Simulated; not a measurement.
# FeSi (Pm-3m): from the listed cell to zero pressure

Where does the pressure of FeSi (Pm-3m) vanish?

Method: DFT PBE, scalar-relativistic, plane waves, PAW.

## 1. The system as given

It takes space group Pm-3m (No. 221, cubic). Conventional cell: a = 2.661 Å, b = 2.661 Å, c = 2.661 Å, α = 90.00°, β = 90.00°, γ = 90.00°. Fe (site symmetry m-3m) is surrounded by 8 Si at 2.30 Å. Si (site symmetry m-3m) has 8 Fe at 2.30 Å as nearest neighbours.

As a file:

```cif
data_structure
_symmetry_space_group_name_H-M 'Pm-3m'
_symmetry_Int_Tables_number 221
_cell_length_a 2.6610
_cell_length_b 2.6610
_cell_length_c 2.6610
_cell_angle_alpha 90.000
_cell_angle_beta 90.000
_cell_angle_gamma 90.000
_cell_volume 18.84
loop_
_atom_site_label
_atom_site_type_symbol
_atom_site_symmetry_multiplicity
_atom_site_Wyckoff_symbol
_atom_site_fract_x
_atom_site_fract_y
_atom_site_fract_z
_atom_site_occupancy
Fe1 Fe 1 b 0.50000 0.50000 0.50000 1
Si1 Si 1 a 0.00000 0.00000 0.00000 1
```

The moments start at Fe 2.50 μB.

## 2. First run, at the start cell

Input file input.yaml:

```yaml
crystal:
  lattice:
    - [2.661, 0.0, 0.0]
    - [0.0, 2.661, 0.0]
    - [0.0, 0.0, 2.661]
  atoms:
    - { symbol: Fe, position: [0.5, 0.5, 0.5], spin: 2.5 }
    - { symbol: Si, position: [0.0, 0.0, 0.0] }
basis:
  ecutwfc: 420
  ecutrho_ratio: 4
kpoints:
  mp_grid: { grid: [16, 16, 16] }
hamiltonian:
  xc: pbe
scf:
  occupations: { method: gaussian, width: 0.05 }
output:
  forces: true
  stress: true
  eigenvalues: true
  populations: true
magnetization:
  spin_polarized: true
```

Started as:

```console
dft run input.yaml --threads 2 --pin off --max-ram 5120MiB --backend cpu --events-out ev --progress --plain --runs-dir out
```

The log of the run:

```text
Warning: RAYON_NUM_THREADS=2 ignored (pool sized by the plan → 2); use --threads N
Engine: dft, aarch64-unknown-linux-gnu
Pseudopotentials: kind: paw
Pseudopotential: Fe, paw, valence charge 16, recommended cutoff 420 eV (normal), Fe.paw
Pseudopotential: Si, paw, valence charge 4, recommended cutoff 420 eV (normal), Si.paw
Functional definition: PBE
  parameter kappa = 0.804
  parameter beta = 0.06672455060314922
  exchange = pbe_x(kappa = kappa, mu = beta*pi^2/3)
  correlation = pbe_c(beta = beta)
Crystal: 2 atoms, lattice volume = 18.842 Å³
Basis set: ecut = 420 eV, 365 PW (Γ), exchange–correlation on 36×36×36 points (8 copies of the dense FFT grid, shifted against one another)
Bands: 16, of which v1, the nominal top of the filled ones, is band 10 counted from 1 (9 counted from 0)
Symmetry: 48 space group operations
Space group: Pm-3m (ITA 221), of the structure as read, at distance tolerance 2.7e-5 Å
Magnetic group: BNS 221.92 (UNI 1594), of the structure as read, at distance tolerance 2.7e-5 Å
k-points: 165 of 4096
Non-local potential: Fe, projectors of the file, l = 0: 3, l = 1: 2, l = 2: 3, l = 3: 1
Non-local potential: Si, projectors of the file, l = 0: 2, l = 1: 2, l = 2: 2
PAW form: soft (Blöchl's): semilocal exchange-correlation on the pseudo side does not see the compensation charge
PAW one-centre angular grid: Fe, 590 points (default); XC on 64 Gauss nodes
PAW one-centre angular grid: Si, 110 points (default); XC on 64 Gauss nodes
Initial density: superposition of atomic densities (chi_scale 0.1, normalization cell)
Starting moments: Σ|m| = 2.5 μB on 1 of 2 sites
Initial wavefunctions: pseudopotential atomic-orbital guess
Functional: x = pbe(κ = 0.804, μ = 0.2195149727645171), c = pbe(β = 0.06672455060314922)
SCF iter   1: F=—  HF=-5117.418329 eV  |F-HF|=—  |Δ(HF+E_count)|=         —  Δρ=2.94e-1 (↑2.94e-1 ↓1.30e-1)  dr2=4.29e0  dr2_m=7.39e0  M=0.040 μB ∫|m|=0.166 μB  β_m=0.30  ethr=3.10e-3  ⟨swp⟩=4.6  Hψ=24874  notcnv=0
Mixer restart at iter 1: flushing history
preconditioner: auto → none  [metal: Δε(μ)=0.036 eV  Ē_g=11.473 eV  σ=0.050 eV  W_gap=0.37  n_scr=6 (ndim 8)  ℏωp=29.6 eV  f_vac=0.000  D(μ)=0.31/eV (n_scr^D=0)  sad-step TF]
SCF iter   2: F=—  HF=-5115.278725 eV  |F-HF|=—  |Δ(HF+E_count)|=    2.14e0  Δρ=1.58e-1 (↑1.58e-1 ↓1.46e-1)  dr2=2.08e-1  dr2_m=3.88e0  M=0.007 μB ∫|m|=0.106 μB  β_m=0.52  ethr=3.10e-3  ⟨swp⟩=3.3  Hψ=12636  notcnv=0  defer=533
SCF iter   3: F=—  HF=-5117.642446 eV  |F-HF|=—  |Δ(HF+E_count)|=    2.36e0  Δρ=1.22e-1 (↑1.22e-1 ↓2.97e-2)  dr2=2.90e0  dr2_m=4.40e-1  M=0.002 μB ∫|m|=0.057 μB  β_m=0.47  ethr=1.04e-3  ⟨swp⟩=3.5  Hψ=13297  notcnv=0  defer=533
SCF iter   4: F=—  HF=-5116.966812 eV  |F-HF|=—  |Δ(HF+E_count)|=   6.76e-1  Δρ=1.33e-2 (↑1.33e-2 ↓1.01e-2)  dr2=7.28e-2  dr2_m=1.02e-3  M=0.006 μB ∫|m|=0.025 μB  β_m=0.73  ethr=1.04e-3  ⟨swp⟩=3.0  Hψ=13685  notcnv=0  defer=550
SCF iter   5: F=—  HF=-5117.054683 eV  |F-HF|=—  |Δ(HF+E_count)|=   8.79e-2  Δρ=1.39e-2 (↑1.16e-2 ↓1.39e-2)  dr2=9.80e-2  dr2_m=2.46e-4  M=0.008 μB ∫|m|=0.019 μB  β_m=0.87  ethr=3.64e-4  ⟨swp⟩=2.8  Hψ=8879  notcnv=0  defer=528
SCF iter   6: F=—  HF=-5117.064156 eV  |F-HF|=—  |Δ(HF+E_count)|=   9.47e-3  Δρ=1.71e-3 (↑1.71e-3 ↓1.29e-3)  dr2=1.63e-3  dr2_m=9.46e-6  M=0.005 μB ∫|m|=0.009 μB  β_m=0.78  ethr=3.64e-4  ⟨swp⟩=3.0  Hψ=8860  notcnv=0  defer=528
SCF iter   7: F=—  HF=-5117.064339 eV  |F-HF|=—  |Δ(HF+E_count)|=   1.83e-4  Δρ=5.26e-4 (↑5.26e-4 ↓1.81e-4)  dr2=1.48e-5  dr2_m=2.02e-5  M=0.004 μB ∫|m|=0.007 μB  β_m=0.85  ethr=8.15e-6  ⟨swp⟩=1.4  Hψ=7838  notcnv=0  defer=487
SCF iter   8: F=—  HF=-5117.064320 eV  |F-HF|=—  |Δ(HF+E_count)|=   1.83e-5  Δρ=2.30e-4 (↑2.30e-4 ↓1.81e-4)  dr2=6.47e-7  dr2_m=7.19e-6  M=0.003 μB ∫|m|=0.005 μB  β_m=0.92  ethr=7.39e-8  ⟨swp⟩=2.0  Hψ=6488  notcnv=0  defer=487
SCF iter   9: F=—  HF=-5117.064318 eV  |F-HF|=—  |Δ(HF+E_count)|=   1.96e-6  Δρ=1.90e-4 (↑1.90e-4 ↓1.82e-4)  dr2=2.42e-5  dr2_m=3.76e-8  M=0.000 μB ∫|m|=0.001 μB  β_m=0.92  ethr=3.24e-9  ⟨swp⟩=2.5  Hψ=8963  notcnv=0  defer=487
SCF iter  10: F=—  HF=-5117.064321 eV  |F-HF|=—  |Δ(HF+E_count)|=   2.99e-6  Δρ=3.76e-5 (↑3.76e-5 ↓1.25e-5)  dr2=1.19e-7  dr2_m=1.03e-7  M=0.000 μB ∫|m|=0.001 μB  β_m=0.96  ethr=3.24e-9  ⟨swp⟩=2.3  Hψ=8720  notcnv=0  defer=487
SCF iter  11: F=—  HF=-5117.064322 eV  |F-HF|=—  |Δ(HF+E_count)|=   3.40e-8  Δρ=2.95e-6 (↑2.95e-6 ↓5.21e-7)  dr2=1.45e-9  dr2_m=3.91e-10  M=0.000 μB ∫|m|=0.000 μB  β_m=0.96  ethr=5.94e-10  ⟨swp⟩=2.4  Hψ=7557  notcnv=0  defer=487
SCF iter  12: F=—  HF=-5117.064322 eV  |F-HF|=—  |Δ(HF+E_count)|=  3.60e-10  Δρ=3.19e-7 (↑3.19e-7 ↓1.63e-7)  dr2=3.60e-11  dr2_m=1.08e-12  M=-0.000 μB ∫|m|=0.000 μB  β_m=0.90  ethr=7.27e-12  ⟨swp⟩=2.4  Hψ=8029  notcnv=0  defer=487
SCF iter  13: F=-5117.064322 eV  HF=-5117.064322 eV  |F-HF|=4.55e-11  |Δ(HF+E_count)|=  3.64e-12  Δρ=2.77e-7 (↑2.49e-7 ↓2.77e-7)  dr2=4.65e-11  dr2_m=6.35e-14  M=-0.000 μB ∫|m|=0.000 μB  ethr=1.00e-12  ⟨swp⟩=6.0  Hψ=17895  notcnv=0
SCF 1 converged in 13 iterations: F = -5117.064322 eV  dr2 = 4.65e-11
WARN: the starting moments were not kept: the SCF closed with an absolute magnetisation of 2.6e-7 μB, where they sum to 2.5 μB in size (1 site). That is at most 0.1 of that sum. Measured as dr2_m measures the in/out step, that magnetisation stands 5.6e-14 eV from none, at or under the dr2_threshold of 1.0e-7 eV: it is no larger than a step whose dr2_m would equal this threshold. The system may hold no moment; this SCF shows only that its start led to no more than that. To try another start: raise the starting moments (crystal.atoms[].spin, magnetization.per_species, magnetization.initial_magnetization, or on a non-collinear deck that types none of these the spinor_matrix: blocks that start its atoms; where the total moment is fixed, keep their sum and leave initial_magnetization as it is; typed ones take the place of any that the run laid by itself, positive ones on a crystal's lanthanoids without a Hubbard term where scf.initial_density.shell_occupations: [] is typed) or, if the notice of its spin-set hold's release reads "site moments contracting" or "site moments show no strong build", lengthen the hold (scf.mixing.spin_hold: { on: { confirm: 4 } }). Each may lead to a state that holds a moment. A second SCF, from the converged charge density, with the starting moments and any scf.initial_density.shell_occupations laid on it anew, would have followed, and was not run: the deck does not ask for one (magnetization.retry_lost_moments is false, the default). To let it run, set magnetization.retry_lost_moments: true and run the deck again, where that key's refused combinations let it; where memory then withholds it, that run's warning says so.
SCF converged after 13 iterations
Magnetization: -0.0000 μB (10.0000 up, 10.0000 down)
Absolute magnetization: 0.0000 μB (∫|ρ↑−ρ↓|, with the PAW one-centre terms)
Spin contamination: 0.0000 ħ² per cell (⟨S²⟩ above its minimum at these occupations)
Per-site moments (μB) at R_I (Å): [(-1.4643153662348767e-7, 0.9506036097815365), (6.061923437308647e-8, 0.9506036097815365)]
Free energy (F): -5117.064322 eV
Harris-Foulkes:  -5117.064322 eV  (|F-HF|=4.55e-11)
Internal energy: -5117.063402 eV  (E = F + TS)
E sigma→0 (E₀):  -5117.063862 eV
Entropy (-TS):   -0.000919 eV (-0.460 meV/atom)
Fermi energy:    20.816184 eV
--- Per-component energies (eV) ---
  E_band       = -137.752740
  E_kinetic    = 413.459801
  E_local      = -2406.530744  (includes V_loc(G=0)·N_el)
  E_nonlocal   = 236.893098
  E_hartree    = 1063.001711
  E_xc         = -180.575217
  E_vxc        = -208.733774  (∫ρ·V_xc dr)
  E_paw        = -1877.483387  (= ΣΔE_a)
  E_vpaw       = -298.845931  (= ΣTr[D̂ρ^β])
  E_aug_tail   = 0.000940  (compensation charges beyond the density's cutoff)
  E_ewald      = -2365.829605
  E_smearing   = -0.000919  (= −TS)
  E_closure    = 0.000000  (closes the sum)
  Σ components = -5117.064322   (vs F -5117.064322, Δ=0.00e0)
--- Forces (eV/Å), atoms counted from 1 ---
  atom   1  Fe     0.00000000     0.00000000     0.00000000
  atom   2  Si    -0.00000000     0.00000000     0.00000000
  max |Σ_I F_I| component: 1.16e-29 eV/Å
--- Stress (GPa, compression-positive) ---
       32.648251       0.000000       0.000000
        0.000000      32.648251       0.000000
        0.000000       0.000000      32.648251
  P = ⅓ Tr σ = 32.6483 GPa (326.483 kbar)
--- Band table (eV; the first three rows and the last of 330) ---
  k-point 0 ↑: bands = ["-66.5820", "-32.6426", "-32.6426", "-32.6426", "5.4579", "16.2223", "16.2223", "19.7440", "19.7440", "19.7440", "24.3661", "24.3661", "24.3661", "29.1495", "29.1495", "36.1196"]
  k-point 1 ↑: bands = ["-66.5815", "-32.6487", "-32.6421", "-32.6421", "5.5428", "16.1798", "16.2581", "19.6418", "19.6418", "19.7525", "23.8854", "24.5339", "24.5339", "29.0839", "29.6399", "36.3601"]
  k-point 2 ↑: bands = ["-66.5799", "-32.6659", "-32.6407", "-32.6407", "5.7960", "16.0176", "16.3623", "19.3785", "19.3785", "19.7767", "22.9109", "24.9958", "24.9958", "28.8924", "30.6403", "37.1081"]
  k-point 164 ↓: bands = ["-66.5393", "-32.7613", "-32.7613", "-32.7613", "13.9223", "13.9223", "13.9223", "19.9397", "20.8568", "20.8568", "22.2780", "22.2780", "22.2780", "25.7447", "25.7447", "25.7447"]
--- Löwdin populations: 2 sites ---
  site symbol       q [e]    m [muB]
     0     Fe     15.9011    -0.0000
     1     Si      3.8013     0.0000
  spilling = 0.014883 (of n_electrons = 20.000000)
```

Run time: 6.6 s. Hardware: 2 threads of Arm Neoverse V1, shared host; peak memory 0.38 GiB.

In short: volume 9.421 Å³/atom, pressure 32.65 GPa, a metal on this mesh, no moment left.

## 3. Volume adjusted, run 2

input.yaml: that of step 2 with these lines changed.

```diff
@@ -2,7 +2,7 @@
   lattice:
-    - [2.661, 0.0, 0.0]
-    - [0.0, 2.661, 0.0]
-    - [0.0, 0.0, 2.661]
+    - [2.763445361, 0.0, 0.0]
+    - [0.0, 2.763445361, 0.0]
+    - [0.0, 0.0, 2.763445361]
   atoms:
-    - { symbol: Fe, position: [0.5, 0.5, 0.5], spin: 2.5 }
+    - { symbol: Fe, position: [0.5, 0.5, 0.5], spin: 0.05 }
     - { symbol: Si, position: [0.0, 0.0, 0.0] }
```

Started as:

```console
dft run input.yaml --threads 2 --pin off --max-ram 5120MiB --backend cpu --events-out ev --progress --plain --runs-dir out
```

The log of the run:

```text
Warning: RAYON_NUM_THREADS=2 ignored (pool sized by the plan → 2); use --threads N
[... 9 set-up lines as earlier in the session ...]
Crystal: 2 atoms, lattice volume = 21.103 Å³
Basis set: ecut = 420 eV, 437 PW (Γ), exchange–correlation on 40×40×40 points (8 copies of the dense FFT grid, shifted against one another)
Bands: 15, of which v1, the nominal top of the filled ones, is band 10 counted from 1 (9 counted from 0)
[... 1 set-up line as earlier in the session ...]
Space group: Pm-3m (ITA 221), of the structure as read, at distance tolerance 2.8e-5 Å
Magnetic group: BNS 221.92 (UNI 1594), of the structure as read, at distance tolerance 2.8e-5 Å
k-points: 165 of 4096
[... 6 set-up lines as earlier in the session ...]
Starting moments: Σ|m| = 0.05 μB on 1 of 2 sites
[... 2 set-up lines as earlier in the session ...]
SCF iter   1: F=—  HF=-5116.617990 eV  |F-HF|=—  |Δ(HF+E_count)|=         —  Δρ=7.38e-2 (↑7.38e-2 ↓6.74e-2)  dr2=2.58e0  dr2_m=2.63e-3  M=0.002 μB ∫|m|=0.006 μB  β_m=0.30  ethr=3.10e-3  ⟨swp⟩=4.2  Hψ=23510  notcnv=0
Mixer restart at iter 1: flushing history
preconditioner: auto → none  [metal: Δε(μ)=0.000 eV  Ē_g=9.391 eV  σ=0.050 eV  W_gap=0.01  n_scr=6 (ndim 8)  ℏωp=28.0 eV  f_vac=0.000  D(μ)=0.50/eV (n_scr^D=0)  sad-step TF]
SCF iter   2: F=—  HF=-5115.610003 eV  |F-HF|=—  |Δ(HF+E_count)|=    1.01e0  Δρ=2.26e-2 (↑2.26e-2 ↓2.16e-2)  dr2=1.96e-1  dr2_m=1.56e-3  M=0.000 μB ∫|m|=0.003 μB  β_m=0.32  ethr=3.10e-3  ⟨swp⟩=2.7  Hψ=11284  notcnv=0  defer=318
SCF iter   3: F=—  HF=-5116.193074 eV  |F-HF|=—  |Δ(HF+E_count)|=   5.83e-1  Δρ=1.63e-2 (↑1.47e-2 ↓1.63e-2)  dr2=1.42e-1  dr2_m=7.56e-4  M=0.000 μB ∫|m|=0.002 μB  β_m=0.63  ethr=9.81e-4  ⟨swp⟩=2.0  Hψ=6687  notcnv=0  defer=326
SCF iter   4: F=—  HF=-5117.184414 eV  |F-HF|=—  |Δ(HF+E_count)|=   9.91e-1  Δρ=9.12e-3 (↑8.44e-3 ↓9.12e-3)  dr2=6.69e-2  dr2_m=2.53e-5  M=0.000 μB ∫|m|=0.001 μB  β_m=0.82  ethr=7.11e-4  ⟨swp⟩=3.1  Hψ=9623  notcnv=0  defer=322
SCF iter   5: F=—  HF=-5117.264035 eV  |F-HF|=—  |Δ(HF+E_count)|=   7.96e-2  Δρ=8.39e-4 (↑8.39e-4 ↓7.04e-4)  dr2=2.77e-4  dr2_m=1.05e-6  M=0.000 μB ∫|m|=0.000 μB  β_m=0.91  ethr=3.35e-4  ⟨swp⟩=2.7  Hψ=10212  notcnv=0  defer=266
SCF iter   6: F=—  HF=-5117.264316 eV  |F-HF|=—  |Δ(HF+E_count)|=   2.81e-4  Δρ=2.57e-4 (↑2.57e-4 ↓2.26e-4)  dr2=1.60e-5  dr2_m=1.08e-7  M=0.000 μB ∫|m|=0.000 μB  β_m=0.95  ethr=1.39e-6  ⟨swp⟩=2.4  Hψ=8205  notcnv=0  defer=266
SCF iter   7: F=—  HF=-5117.264362 eV  |F-HF|=—  |Δ(HF+E_count)|=   4.60e-5  Δρ=8.44e-5 (↑8.44e-5 ↓7.98e-5)  dr2=7.30e-6  dr2_m=1.75e-9  M=0.000 μB ∫|m|=0.000 μB  β_m=0.90  ethr=8.01e-8  ⟨swp⟩=2.0  Hψ=6924  notcnv=0  defer=266
SCF iter   8: F=—  HF=-5117.264363 eV  |F-HF|=—  |Δ(HF+E_count)|=   1.36e-6  Δρ=7.15e-5 (↑6.57e-5 ↓7.15e-5)  dr2=3.53e-6  dr2_m=1.64e-9  M=0.000 μB ∫|m|=0.000 μB  β_m=0.84  ethr=3.65e-8  ⟨swp⟩=2.0  Hψ=6891  notcnv=0  defer=266
SCF iter   9: F=—  HF=-5117.264364 eV  |F-HF|=—  |Δ(HF+E_count)|=   2.98e-7  Δρ=2.08e-5 (↑1.81e-5 ↓2.08e-5)  dr2=2.98e-7  dr2_m=3.58e-10  M=0.000 μB ∫|m|=0.000 μB  β_m=0.92  ethr=1.76e-8  ⟨swp⟩=2.0  Hψ=5620  notcnv=0  defer=266
SCF iter  10: F=—  HF=-5117.264364 eV  |F-HF|=—  |Δ(HF+E_count)|=   5.81e-8  Δρ=4.32e-6 (↑3.45e-6 ↓4.32e-6)  dr2=1.17e-8  dr2_m=3.75e-11  M=0.000 μB ∫|m|=0.000 μB  β_m=0.96  ethr=1.49e-9  ⟨swp⟩=2.2  Hψ=6233  notcnv=0  defer=266
SCF iter  11: F=-5117.264364 eV  HF=-5117.264364 eV  |F-HF|=4.55e-12  |Δ(HF+E_count)|=   3.58e-9  Δρ=1.93e-7 (↑1.93e-7 ↓1.17e-7)  dr2=6.65e-12  dr2_m=7.22e-13  M=0.000 μB ∫|m|=0.000 μB  ethr=5.84e-11  ⟨swp⟩=5.9  Hψ=18632  notcnv=0
SCF 1 converged in 11 iterations: F = -5117.264364 eV  dr2 = 6.65e-12
WARN: the starting moments were not kept: the SCF closed with an absolute magnetisation of 1.0e-6 μB, where they sum to 0.05 μB in size (1 site). That is at most 0.1 of that sum. Measured as dr2_m measures the in/out step, that magnetisation stands 9.6e-13 eV from none, at or under the dr2_threshold of 1.0e-7 eV: it is no larger than a step whose dr2_m would equal this threshold. The system may hold no moment; this SCF shows only that its start led to no more than that. To try another start: raise the starting moments (crystal.atoms[].spin, magnetization.per_species, magnetization.initial_magnetization, or on a non-collinear deck that types none of these the spinor_matrix: blocks that start its atoms; where the total moment is fixed, keep their sum and leave initial_magnetization as it is; typed ones take the place of any that the run laid by itself, positive ones on a crystal's lanthanoids without a Hubbard term where scf.initial_density.shell_occupations: [] is typed) or, if the notice of its spin-set hold's release reads "site moments contracting" or "site moments show no strong build", lengthen the hold (scf.mixing.spin_hold: { on: { confirm: 4 } }). Each may lead to a state that holds a moment. A second SCF, from the converged charge density, with the starting moments and any scf.initial_density.shell_occupations laid on it anew, would have followed, and was not run: the deck does not ask for one (magnetization.retry_lost_moments is false, the default). To let it run, set magnetization.retry_lost_moments: true and run the deck again, where that key's refused combinations let it; where memory then withholds it, that run's warning says so.
SCF converged after 11 iterations
Magnetization: 0.0000 μB (10.0000 up, 10.0000 down)
Absolute magnetization: 0.0000 μB (∫|ρ↑−ρ↓|, with the PAW one-centre terms)
Spin contamination: 0.0000 ħ² per cell (⟨S²⟩ above its minimum at these occupations)
Per-site moments (μB) at R_I (Å): [(6.245173972214501e-7, 0.987200727395957), (-1.24408592963618e-7, 0.987200727395957)]
Free energy (F): -5117.264364 eV
Harris-Foulkes:  -5117.264364 eV  (|F-HF|=4.55e-12)
Internal energy: -5117.263862 eV  (E = F + TS)
E sigma→0 (E₀):  -5117.264113 eV
Entropy (-TS):   -0.000502 eV (-0.251 meV/atom)
Fermi energy:    18.226792 eV
--- Per-component energies (eV) ---
  E_band       = -181.013038
  E_kinetic    = 405.147588
  E_local      = -2533.544268  (includes V_loc(G=0)·N_el)
  E_nonlocal   = 237.467063
  E_hartree    = 1106.860584
  E_xc         = -177.792751
  E_vxc        = -205.015550  (∫ρ·V_xc dr)
  E_paw        = -1877.278318  (= ΣΔE_a)
  E_vpaw       = -298.789915  (= ΣTr[D̂ρ^β])
  E_aug_tail   = 0.000738  (compensation charges beyond the density's cutoff)
  E_ewald      = -2278.124499
  E_smearing   = -0.000502  (= −TS)
  E_closure    = -0.000000  (closes the sum)
  Σ components = -5117.264364   (vs F -5117.264364, Δ=0.00e0)
--- Forces (eV/Å), atoms counted from 1 ---
  atom   1  Fe     0.00000000     0.00000000     0.00000000
  atom   2  Si    -0.00000000     0.00000000     0.00000000
  max |Σ_I F_I| component: 2.08e-29 eV/Å
--- Stress (GPa, compression-positive) ---
       -1.166610       0.000000       0.000000
        0.000000      -1.166610       0.000000
        0.000000       0.000000      -1.166610
  P = ⅓ Tr σ = -1.1666 GPa (-11.666 kbar)
--- Band table (eV; the first three rows and the last of 330) ---
  k-point 0 ↑: bands = ["-68.9384", "-35.0028", "-35.0028", "-35.0028", "3.9515", "14.4183", "14.4183", "17.3708", "17.3708", "17.3708", "21.4386", "21.4386", "21.4386", "26.2578", "26.2578"]
  k-point 1 ↑: bands = ["-68.9381", "-35.0067", "-35.0025", "-35.0025", "4.0290", "14.3719", "14.4488", "17.2809", "17.2809", "17.3778", "20.9882", "21.5915", "21.5915", "26.2112", "26.7020"]
  k-point 2 ↑: bands = ["-68.9372", "-35.0177", "-35.0016", "-35.0016", "4.2602", "14.1959", "14.5374", "17.0499", "17.0499", "17.3978", "20.0719", "22.0126", "22.0126", "26.0748", "27.5758"]
  k-point 164 ↓: bands = ["-68.9135", "-35.0803", "-35.0803", "-35.0803", "12.2066", "12.2066", "12.2066", "16.6694", "18.3023", "18.3023", "19.8346", "19.8346", "19.8346", "22.5987", "22.5987"]
--- Löwdin populations: 2 sites ---
  site symbol       q [e]    m [muB]
     0     Fe     15.8282     0.0000
     1     Si      3.8921    -0.0000
  spilling = 0.013982 (of n_electrons = 20.000000)
```

Run time: 5.6 s. Hardware: 2 threads of Arm Neoverse V1, shared host; peak memory 0.39 GiB.

In short: volume 10.552 Å³/atom, pressure -1.17 GPa, metallic, no moment left.

(Continued in part 2 of 2.)
